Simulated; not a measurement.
# ZnIn: a trial structure relaxed, part 2 of 3

Aim: relax ZnIn from this start, NaTl (B32) type (Fd-3m, No. 227), and see where it ends.

DFT PBE, scalar-relativistic, plane waves, PAW. Earlier steps stand in the parts before.

## 4. Changed: occupations.method tetrahedron, n_extra_bands 2, width left out

input.yaml

```yaml
crystal:
  lattice:
    - [0.0, 3.4528010432, 3.4528010432]
    - [3.4528010432, 0.0, 3.4528010432]
    - [3.4528010432, 3.4528010432, 0.0]
  atoms:
    - { symbol: Zn, position: [0.5, 0.5, 0.5] }
    - { symbol: Zn, position: [0.75, 0.75, 0.75] }
    - { symbol: In, position: [0.0, 0.0, 0.0] }
    - { symbol: In, position: [0.25, 0.25, 0.25] }
basis:
  ecutwfc: 420
kpoints:
  mp_grid: { grid: [12, 12, 12] }
hamiltonian:
  xc: pbe
scf:
  occupations: { method: tetrahedron }
  n_extra_bands: 2
output:
  forces: true
  eigenvalues: true
  stress: true
relax:
  adjacent_minimum: "off"
  f_tol: 0.01
  max_steps: 80
  cell: { stress_tol: 0.05 }
```

The run is started by

```bash
$ dft run input.yaml --threads 1 --pin off --max-ram 2560MiB --backend cpu --events-out ev --progress --plain --runs-dir out
```

Log, shortened:

```text
Warning: relax: with tetrahedron occupations the Hellmann–Feynman forces and the energy need not agree along the walk (scf.occupations.method in the input reference, under Limitations); prefer a smearing scheme for the relaxation and re-run the relaxed geometry with tetrahedron [...]
Warning: output.forces, output.stress, relax.cell or npt_langevin: where a Kohn–Sham band that disperses or a degenerate level is filled in part under the method tetrahedron, the forces or the stress that this run publishes need not agree with its energy (scf.occupations.method in the [...]
Warning: RAYON_NUM_THREADS=1 ignored (pool sized by the plan → 1); use --threads N
scf.n_extra_bands = 2 over 25 filled bands (N_el = 50.0): the run solves 27 bands
[...]
[... band rows left out ...]
[...]
--- Relaxed structure (4 steps of the walk, 4 accepted, 1 SCFs on fresh bases) ---
  F+E_penalty+E_count = -17833.08496958 eV   max|allowed force component| = 1.214e-17 eV/Å   (the final SCF, on the basis selected at the relaxed cell)
  cell:  # Å, volume = 88.9934 Å³
    - [8.715872729208624e-34, 3.5435829548133326, 3.5435829548133326]
    - [3.5435829548133326, 3.365732051914902e-34, 3.5435829548133326]
    - [3.5435829548133326, 3.5435829548133326, 7.897826650988165e-34]
  atoms:
    - { symbol: Zn, position: [0.5000000000000001, 0.5000000000000001, 0.5000000000000001] }
    - { symbol: Zn, position: [0.7499999999999999, 0.7499999999999999, 0.7499999999999999] }
    - { symbol: In, position: [-3.037055965175706e-34, 2.7078668063640263e-34, 5.464303993302861e-34] }
    - { symbol: In, position: [0.25000000000000006, 0.25000000000000006, 0.25000000000000006] }
```

Run time: 46 s. Hardware: 1 thread of Intel Xeon 6975P-C (Granite Rapids), shared host; peak memory 0.48 GiB.

```tsv
run	ending	energy change	pressure (GPa)	gap (eV)	force (eV/Å)	cycles	time
step 3	converged	0	0.0	0.00	0.00	-	53 s
variant	converged	-2.6 meV/atom (σ→0)	0.0	0.00	0.00	40	46 s
```

Changing the smearing and band count moves the energy by -2.6 meV/atom (σ→0 values), and the final volume goes from 89.11 to 88.99 Å³.

## 5. Relaxation repeated from the new cell (candidate A)

input.yaml

```yaml
crystal:
  lattice:
    - [0.0, 3.5451774984, 3.5451774984]
    - [3.5451774984, 0.0, 3.5451774984]
    - [3.5451774984, 3.5451774984, 0.0]
  atoms:
    - { symbol: Zn, position: [0.5, 0.5, 0.5] }
    - { symbol: Zn, position: [0.75, 0.75, 0.75] }
    - { symbol: In, position: [0.0, 0.0, 0.0] }
    - { symbol: In, position: [0.25, 0.25, 0.25] }
basis:
  ecutwfc: 420
kpoints:
  mp_grid: { grid: [12, 12, 12] }
hamiltonian:
  xc: pbe
scf:
  occupations: { method: gaussian, width: 0.1 }
output:
  forces: true
  stress: true
  eigenvalues: true
relax:
  adjacent_minimum: "off"
  f_tol: 0.01
  max_steps: 80
  cell: { stress_tol: 0.05 }
```

The run is started by

```bash
$ dft run input.yaml --threads 1 --pin off --max-ram 2560MiB --backend cpu --events-out ev --progress --plain --runs-dir out
```

Log, shortened:

```text
Warning: RAYON_NUM_THREADS=1 ignored (pool sized by the plan → 1); use --threads N
[...]
[... 4 set-up lines as earlier in the session ...]
[...]
Crystal: 4 atoms, lattice volume = 89.114 Å³
[...]
  F+E_penalty+E_count = -17833.07978817 eV   max|allowed force component| = 7.517e-18 eV/Å   (the final SCF, on the basis selected at the relaxed cell)
  cell:  # Å, volume = 89.1136 Å³
    - [0.0, 3.5451774984, 3.5451774984]
    - [3.5451774984, 0.0, 3.5451774984]
    - [3.5451774984, 3.5451774984, 0.0]
  atoms:
    - { symbol: Zn, position: [0.5, 0.5, 0.5] }
    - { symbol: Zn, position: [0.75, 0.75, 0.75] }
    - { symbol: In, position: [0.0, 0.0, 0.0] }
    - { symbol: In, position: [0.25, 0.25, 0.25] }
```

Run time: 24 s. Hardware: 1 thread of Intel Xeon 6975P-C (Granite Rapids), shared host; peak memory 0.5 GiB.

Step by step:

| step | energy from step 1 (eV/cell) | largest force component (eV/Å) | pressure (GPa) | volume (Å³) |
| --- | --- | --- | --- | --- |
| 1 | 0.0000 | 0.0000 | -0.02 | 89.11 |
| 2 | 0.0000 | 0.0000 | -0.02 | 89.11 |

Step 1 is the start. Step 2 repeats the geometry before it on a plane-wave basis chosen anew for that cell, so its energy need not be comparable with the rows above.

Lengths and angles in the start's conventional setting:

|  | before | after | change |
| --- | --- | --- | --- |
| a (Å) | 7.090 | 7.090 | 0.0 % |
| b (Å) | 7.090 | 7.090 | 0.0 % |
| c (Å) | 7.090 | 7.090 | 0.0 % |
| volume (Å³/atom) | 22.28 | 22.28 | 0.0 % |
| shortest distance (Å) | 3.070 | 3.070 | 0.0 % |
| space group (0.01 Å) | Fd-3m | Fd-3m | same |

Forces and stress were held to the start's 48 operations: a distortion of lower symmetry was not tested.

## 6. Stability test: the unmoved cell on a coarse mesh (candidate A)

input.yaml

```yaml
crystal:
  lattice:
    - [0.0, 3.5451774984, 3.5451774984]
    - [3.5451774984, 3.5451774984, 0.0]
    - [-3.5451774984, 7.0903549968, -3.5451774984]
  atoms:
    - { symbol: Zn, position: [0.75, 0.75, 0.75] }
    - { symbol: Zn, position: [0.25, 0.25, 0.25] }
    - { symbol: Zn, position: [0.125, 0.125, 0.625] }
    - { symbol: Zn, position: [0.625, 0.625, 0.125] }
    - { symbol: In, position: [0.0, 0.0, 0.0] }
    - { symbol: In, position: [0.5, 0.5, 0.5] }
    - { symbol: In, position: [0.375, 0.375, 0.875] }
    - { symbol: In, position: [0.875, 0.875, 0.375] }
basis:
  ecutwfc: 420
kpoints:
  mp_grid: { grid: [6, 6, 6] }
hamiltonian:
  xc: pbe
scf:
  occupations: { method: gaussian, width: 0.1 }
output:
  forces: true
  stress: true
  eigenvalues: true
```

The run is started by

```bash
$ dft run input.yaml --threads 1 --pin off --max-ram 2560MiB --backend cpu --events-out ev --progress --plain --runs-dir out
```

Log, shortened:

```text
[...]
SCF converged after 7 iterations
Free energy (F): -35666.104135 eV
[...]
E sigma→0 (E₀):  -35666.096705 eV
Entropy (-TS):   -0.014860 eV (-1.857 meV/atom)
Fermi energy:    9.548838 eV
[...]
--- Forces (eV/Å), atoms counted from 1 ---
  atom   1  Zn    -0.00049344     0.00049344    -0.00049344
  atom   2  Zn    -0.00049344     0.00049344    -0.00049344
  atom   3  Zn     0.00049344    -0.00049344     0.00049344
[...]
  atom   5  In     0.00185641    -0.00185641     0.00185641
  atom   6  In     0.00185641    -0.00185641     0.00185641
  atom   7  In    -0.00185641     0.00185641    -0.00185641
  atom   8  In    -0.00185641     0.00185641    -0.00185641
[...]
--- Stress (GPa, compression-positive) ---
        0.065018      -0.322372       0.322372
       -0.322372       0.065018      -0.322372
        0.322372      -0.322372       0.065018
  P = ⅓ Tr σ = 0.0650 GPa (0.650 kbar)
--- Band table (eV; the first three rows and the last of 32) ---
[...]
```

Run time: 19 s. Hardware: 1 thread of Intel Xeon 6975P-C (Granite Rapids), shared host; peak memory 0.6 GiB.

The cell is 2 times the relaxed one, so that distortions of longer period can show.

(Part 2 of 3 ends here.)
